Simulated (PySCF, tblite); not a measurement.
**C₂H₈BrGeSi radical: geometry, infrared bands and EPR parameters**

Aim: predict the infrared bands and EPR parameters of C₂H₈BrGeSi radical (`[SiH2][C@H]([GeH3])CBr`).

The runs use tblite 0.8.0 and PySCF 2.14.0, with density-fitted response routines of our own; the level of theory stands in each step. All values are computed, except where a source is named. Atoms are numbered from 0 throughout.

### 1 The starting structure

13 atoms, charge 0, multiplicity 2; geometry from: force field or distance geometry start.

Bonds of the start (Å): Si0–C1 1.85, C1–Ge2 1.96, C1–C3 1.51, C3–Br4 1.96, Si0–H5 1.46, Si0–H6 1.45, C1–H7 1.13, Ge2–H8 1.56, Ge2–H9 1.55, Ge2–H10 1.52, C3–H11 1.12, C3–H12 1.09.

### 2 Optimising the geometry with GFN2-xTB

Job settings and geometry (Å):

```
{"job": {"kind": "relax", "xc": "GFN2-xTB", "basis": "xTB"}, "charge": 0, "multiplicity": 2}
Si    -0.959200     1.537100    -0.015100
C     -0.171700    -0.063600     0.467000
Ge     1.746100     0.169500     0.129900
C     -0.647700    -1.222100    -0.382400
Br    -2.579800    -1.447300    -0.180900
H     -1.661900     2.223600     1.058700
H     -1.675700     1.443100    -1.275000
H     -0.330800    -0.289900     1.560200
H      2.071700     1.694900     0.044400
H      2.166800    -0.467200    -1.216600
H      2.616900    -0.416000     1.229500
H     -0.122700    -2.139800     0.000300
H     -0.456600    -1.021900    -1.437600
```

Command:

```bash
$ OMP_NUM_THREADS=1 python probes_run.py task.json out
```

The driver reads the jobs from task.json and runs them one after another.

What it wrote:

```text
step      E/eV     max force
  0    -435.65458    1.523
  1    -435.75583    0.670
  2    -435.80169    0.652
  3    -435.82822    0.634
  4    -435.84309    0.360
  5    -435.85125    0.240
  6    -435.85720    0.251
  7    -435.86360    0.304
  8    -435.87006    0.291
  9    -435.87492    0.245
 10    -435.87833    0.150
 11    -435.88124    0.206
 12    -435.88440    0.190
 13    -435.88765    0.183
 14    -435.89058    0.136
 15    -435.89321    0.153
 16    -435.89573    0.141
 17    -435.89811    0.123
 18    -435.90030    0.111
 19    -435.90226    0.116
 20    -435.90414    0.123
 21    -435.90622    0.120
 22    -435.90861    0.132
 23    -435.91100    0.123
 24    -435.91303    0.118
 25    -435.91467    0.119
 26    -435.91597    0.101
 27    -435.91704    0.084
 28    -435.91809    0.085
 29    -435.91924    0.091
 30    -435.92052    0.116
 31    -435.92183    0.105
 32    -435.92306    0.081
 33    -435.92431    0.092
 34    -435.92596    0.119
 35    -435.92827    0.195
 36    -435.93128    0.217
 37    -435.93457    0.161
 38    -435.93740    0.128
 39    -435.93968    0.136
 40    -435.94234    0.239
 41    -435.94638    0.301
 42    -435.95220    0.270
 43    -435.95285    0.325
 44    -435.96384    0.304
 45    -435.96899    0.238
 46    -435.97867    0.191
 47    -435.98316    0.215
 48    -435.98958    0.229
 49    -435.99251    0.153
 50    -435.99402    0.126
 51    -435.99534    0.104
 52    -435.99663    0.103
 53    -435.99840    0.105
 54    -435.99997    0.113
 55    -436.00132    0.114
 56    -436.00224    0.089
 57    -436.00305    0.077
 58    -436.00355    0.073
 59    -436.00406    0.072
 60    -436.00455    0.062
 61    -436.00510    0.070
 62    -436.00563    0.071
 63    -436.00614    0.068
 64    -436.00658    0.051
 65    -436.00696    0.040
 66    -436.00721    0.042
 67    -436.00738    0.038
 68    -436.00750    0.029
 69    -436.00764    0.027
 70    -436.00781    0.034
 71    -436.00803    0.044
 72    -436.00828    0.043
 73    -436.00851    0.037
 74    -436.00870    0.038
 75    -436.00886    0.031
 76    -436.00899    0.035
 77    -436.00912    0.029
 78    -436.00924    0.028
 79    -436.00938    0.039
 80    -436.00953    0.041
 81    -436.00968    0.032
 82    -436.00979    0.024
 83    -436.00986    0.019
 84    -436.00991    0.021
 85    -436.00998    0.025
 86    -436.01010    0.026
 87    -436.01028    0.033
 88    -436.01047    0.030
 89    -436.01059    0.023
 90    -436.01065    0.025
 91    -436.01071    0.025
 92    -436.01082    0.025
 93    -436.01097    0.033
 94    -436.01112    0.026
 95    -436.01119    0.016
 96    -436.01122    0.015
 97    -436.01126    0.018
 98    -436.01132    0.019
 99    -436.01141    0.020
100    -436.01149    0.015
101    -436.01153    0.008
```

Along the way: (not every step is listed)

```tsv
step	energy from step 0 (eV)	largest force (eV/Å)
0	0.0000	1.5233
1	-0.1012	0.6704
2	-0.1471	0.6524
3	-0.1736	0.6344
4	-0.1885	0.3599
5	-0.1967	0.2399
6	-0.2026	0.2508
7	-0.2090	0.3042
8	-0.2155	0.2909
16	-0.2412	0.1408
24	-0.2584	0.1177
32	-0.2685	0.0812
40	-0.2878	0.2391
48	-0.3350	0.2287
56	-0.3477	0.0889
64	-0.3520	0.0506
72	-0.3537	0.0428
80	-0.3549	0.0411
88	-0.3559	0.0300
96	-0.3566	0.0149
97	-0.3567	0.0178
98	-0.3567	0.0188
99	-0.3568	0.0197
100	-0.3569	0.0154
101	-0.3569	0.0083
```

Distances of close pairs at the start and the end, largest changes first:

```tsv
bond	before (Å)	after (Å)	change (Å)
Ge2–H8	1.562	1.493	-0.069
Si0–C1	1.848	1.911	+0.063
Ge2–H9	1.548	1.496	-0.052
C1–H7	1.128	1.093	-0.034
C3–H11	1.124	1.092	-0.032
C1–Ge2	1.961	1.981	+0.020
Ge2–H10	1.520	1.503	-0.017
C3–Br4	1.956	1.969	+0.014
```

The next job starts from the end point, and lists it.

### 3 Infrared spectrum with GFN2-xTB

Job settings and geometry (Å):

```
{"job": {"kind": "ir", "xc": "GFN2-xTB", "basis": "xTB"}, "charge": 0, "multiplicity": 2}
Si    -0.995279     1.597246    -0.134882
C     -0.113788     0.027783     0.505837
Ge     1.806867     0.215922     0.059078
C     -0.670314    -1.225419    -0.113172
Br    -2.606236    -1.414435     0.193493
H     -2.236188     1.860876     0.587637
H     -1.177466     1.486870    -1.584907
H     -0.216066    -0.021059     1.593217
H      2.389557     1.386826     0.779417
H      1.970356     0.444650    -1.410425
H      2.616426    -1.001164     0.408827
H     -0.218222    -2.131541     0.295735
H     -0.554035    -1.226068    -1.197582
```

What it wrote:

```text
mode    cm-1     km/mol
  1      65.8      4.77
  2     116.8      3.32
  3     118.1      0.62
  4     149.4      0.21
  5     167.6      1.11
  6     185.0      0.59
  7     285.8      2.20
  8     470.0     40.57
  9     488.2     42.88
 10     496.3      3.35
 11     563.9     45.63
 12     576.5     89.66
 13     648.9     91.85
 14     719.8    233.11
 15     740.6     89.71
 16     783.7    421.89
 17     848.4    110.38
 18     863.5    110.35
 19     893.8      8.89
 20    1044.0     60.51
 21    1077.0     29.60
 22    1126.7     13.48
 23    1235.3     58.21
 24    1274.8     29.90
 25    1449.8      3.57
 26    1951.6    198.54
 27    2038.9    382.05
 28    2078.3    394.16
 29    2231.5    207.26
 30    2288.3    295.56
 31    2927.5     27.05
 32    2948.1     24.89
 33    2972.0     16.36
```

Which atoms move in the most intense modes:

```tsv
cm⁻¹	km/mol	atoms
720	233.1	H6 45 %, H5 44 %
784	421.9	H8 34 %, H9 30 %, H10 28 %
848	110.4	H8 51 %, H10 25 %, H9 19 %
1952	198.5	H10 68 %, H9 18 %, H8 14 %
2039	382.1	H9 52 %, H10 30 %, H8 17 %
2078	394.2	H8 68 %, H9 29 %
2232	207.3	H6 94 %
2288	295.6	H5 93 %
```

### 4 g tensor and hyperfine couplings: B3LYP/def2-TZVP-core+pcH-1

The job, as its differences from that of step 3:

```diff
@@ -1,2 +1,2 @@
-{"job": {"kind": "ir", "xc": "GFN2-xTB", "basis": "xTB"}, "charge": 0, "multiplicity": 2}
+{"job": {"kind": "epr", "basis": "pcH-1"}, "charge": 0, "multiplicity": 2}
 Si    -0.995279     1.597246    -0.134882
```

With the program's defaults for keys left out, this is: UKS B3LYP, def2-TZVP-core on Br Ge, pcH-1 on C H Si, non-relativistic, mean-field spin-orbit, GIAO.

What it wrote:

```text
UKS, coarse grid
  cycle   1  E = -5021.63819279  |g| = 2.04e+00
  cycle   2  E = -5021.61023126  |g| = 9.96e-01
  cycle   3  E = -5021.67740684  |g| = 5.72e-01
  cycle   4  E = -5021.73926537  |g| = 1.03e-01
  cycle   5  E = -5021.74371416  |g| = 3.51e-02
  cycle   6  E = -5021.74426812  |g| = 6.53e-03
  cycle   7  E = -5021.74427417  |g| = 1.81e-03
  cycle   8  E = -5021.74427485  |g| = 5.40e-04
UKS, final grid
  cycle   1  E = -5021.74430526  |g| = 5.65e-04
  cycle   2  E = -5021.74430508  |g| = 8.23e-04
  cycle   3  E = -5021.74430540  |g| = 4.77e-05
  cycle   4  E = -5021.74430541  |g| = 4.28e-05
  cycle   5  E = -5021.74430541  |g| = 8.82e-06
E = -5021.74430541 Eh   <S^2> = 0.7514 (exact 0.7500)
g shifts (ppm)      1          2          3
  rmc          -135       -135       -135
  gc             34         45         38
  oz_so       -1329        715       1687
  total       -1429        626       1591
hyperfine (MHz)  atom isotope    a_iso     a_fc   dipolar eigenvalues
    0  29Si    -440.80    -442.01   -176.62     87.82     88.80
    1   13C      31.67      31.70     -3.33     -2.81      6.14
    2  73Ge      -7.25      -7.26     -0.32      0.10      0.22
    3   13C      37.01      37.15     -1.95     -1.83      3.78
    4  79Br      27.34      27.83    -10.61     -7.72     18.34
    5    1H      54.40      54.39     -9.63      1.21      8.43
    6    1H      35.11      35.09     -9.75      0.97      8.78
    7    1H      -2.07      -2.07     -3.60     -2.08      5.68
    8    1H       4.26       4.27     -2.37     -1.67      4.04
    9    1H      -0.21      -0.21     -1.83     -1.59      3.42
   10    1H      10.18      10.18     -0.80     -0.67      1.47
   11    1H      12.76      12.77     -1.65     -0.81      2.45
   12    1H       0.83       0.84     -2.43     -1.20      3.63
```

It took 5.9 min on 1 thread of Arm Neoverse V2, shared host; peak memory 1.1 GiB.

Principal g values 2.00089, 2.00295, 2.00391; g(iso) = 2.00258, against 2.00232 for a free electron.

Mean a(iso) over the nuclei that a row names, and the largest dipolar term of the row (other rows stand at the frozen geometry):

```tsv
nuclei	isotope	a(iso) (MHz)	a(iso) (G, at g = 2.0023)	largest dipolar term (MHz)
Si0	29Si	-440.8	-157.3	-176.6
H5, H6	1H	44.8	16.0	-9.8
C3	13C	37.0	13.2	3.8
C1	13C	31.7	11.3	6.1
Br4	79Br	27.3	9.8	18.3
H11	1H	12.8	4.6	2.5
Ge2	73Ge	-7.3	-2.6	-0.3
H8, H9, H10	1H	4.7	1.7	4.0
H7	1H	-2.1	-0.7	5.7
H12	1H	0.8	0.3	3.6
```

Mulliken spin populations:

Si0 0.97; C1 -0.01; Ge2 0.00; C3 0.01; Br4 0.00; H5 0.01; H6 0.00; H7 0.00; H8 0.00; H9 0.00; H10 0.01; H11 0.01; H12 0.00

In first order the couplings over 0.8 MHz of 1H, 79Br give 384 distinct lines over 71.9 G, if the averaged nuclei exchange fast; the same motion can average rows kept apart here too.

The fields below are evaluated on a grid from the run's orbitals.

ELF in a plane through or near 6 of the atoms.

Ten even steps from '0' (0.00) to '9' (1.00):
```
0000000000000000000000000000
0000000000000000000000000000
0000000000000000000111100000
0000000000002773001455420000
0000012210008999103788762000
0000479970008999525778873000
0004999996003897566264574100
0006999997101455177365574100
0004999984333685566434774100
0000356236238667411578863000
0000012265418667520123321000
0000124213125787322210000000
0000257763211551633773000000
0000368885102736373998310000
0000136651007994115887410000
0000002210028999864554200000
0000000000027999862100000000
0000000000005888641000000000
0000000000000112100000000000
0000000000000000000000000000
```
The map spans 10.4 Å across and 9.5 Å up, centred on the molecule. Atoms in the plane (x, y in Å): Si0 (1.0, -1.6), Ge2 (-1.8, -0.2), C3 (0.7, 1.2), Br4 (2.6, 1.4), H10 (-2.6, 1.0), H11 (0.2, 2.1).

On the surface of density 0.002 e/bohr³ the electrostatic potential runs from -0.60 V near Br4 to 1.16 V near H12.

The spin density lies nearest to Si0 68 %; H5, H6 about 10 % each.

### 5 Summary of results

| quantity | value |
| --- | --- |
| strongest single infrared mode (GFN2-xTB) | 784 cm⁻¹, 422 km/mol |
| zero-point energy (GFN2-xTB) | 51.2 kcal/mol |
| g(iso) (B3LYP) | 2.00258 |
| ⟨S²⟩ | 0.751 (exact 0.75) |
| largest a(iso) (averaged by class) | 29Si on Si0, -440.8 MHz |
| potential on the surface of density 0.002 e/bohr³, 1st and 99th percentile | -0.60 V and 1.16 V |

What this shows: The optimisation took 101 steps and gained 0.357 eV; among the close pairs (by a distance rule), Ge2–H8 changed most, from 1.562 to 1.493 Å. All 33 modes are real, so the xTB geometry is a minimum. The strongest single mode, at 784 cm⁻¹, has its largest shares on H8, H9 and H10 (the list is cut at 3 atoms). GFN2-xTB is a fitted tight-binding method: band positions and strengths are rough. Its intensities can rank the bands wrongly. Most of the unpaired spin sits on Si0 (0.97 e). The isotropic g lies 0.3 ppt above the free-electron value. The hyperfine terms hold no scalar relativity, which the heavier nuclei need. These values are for one conformer; the search (at its own cheap level) found 2 more, at 1.26, 1.56 kcal/mol, and measured spectra average over such forms.
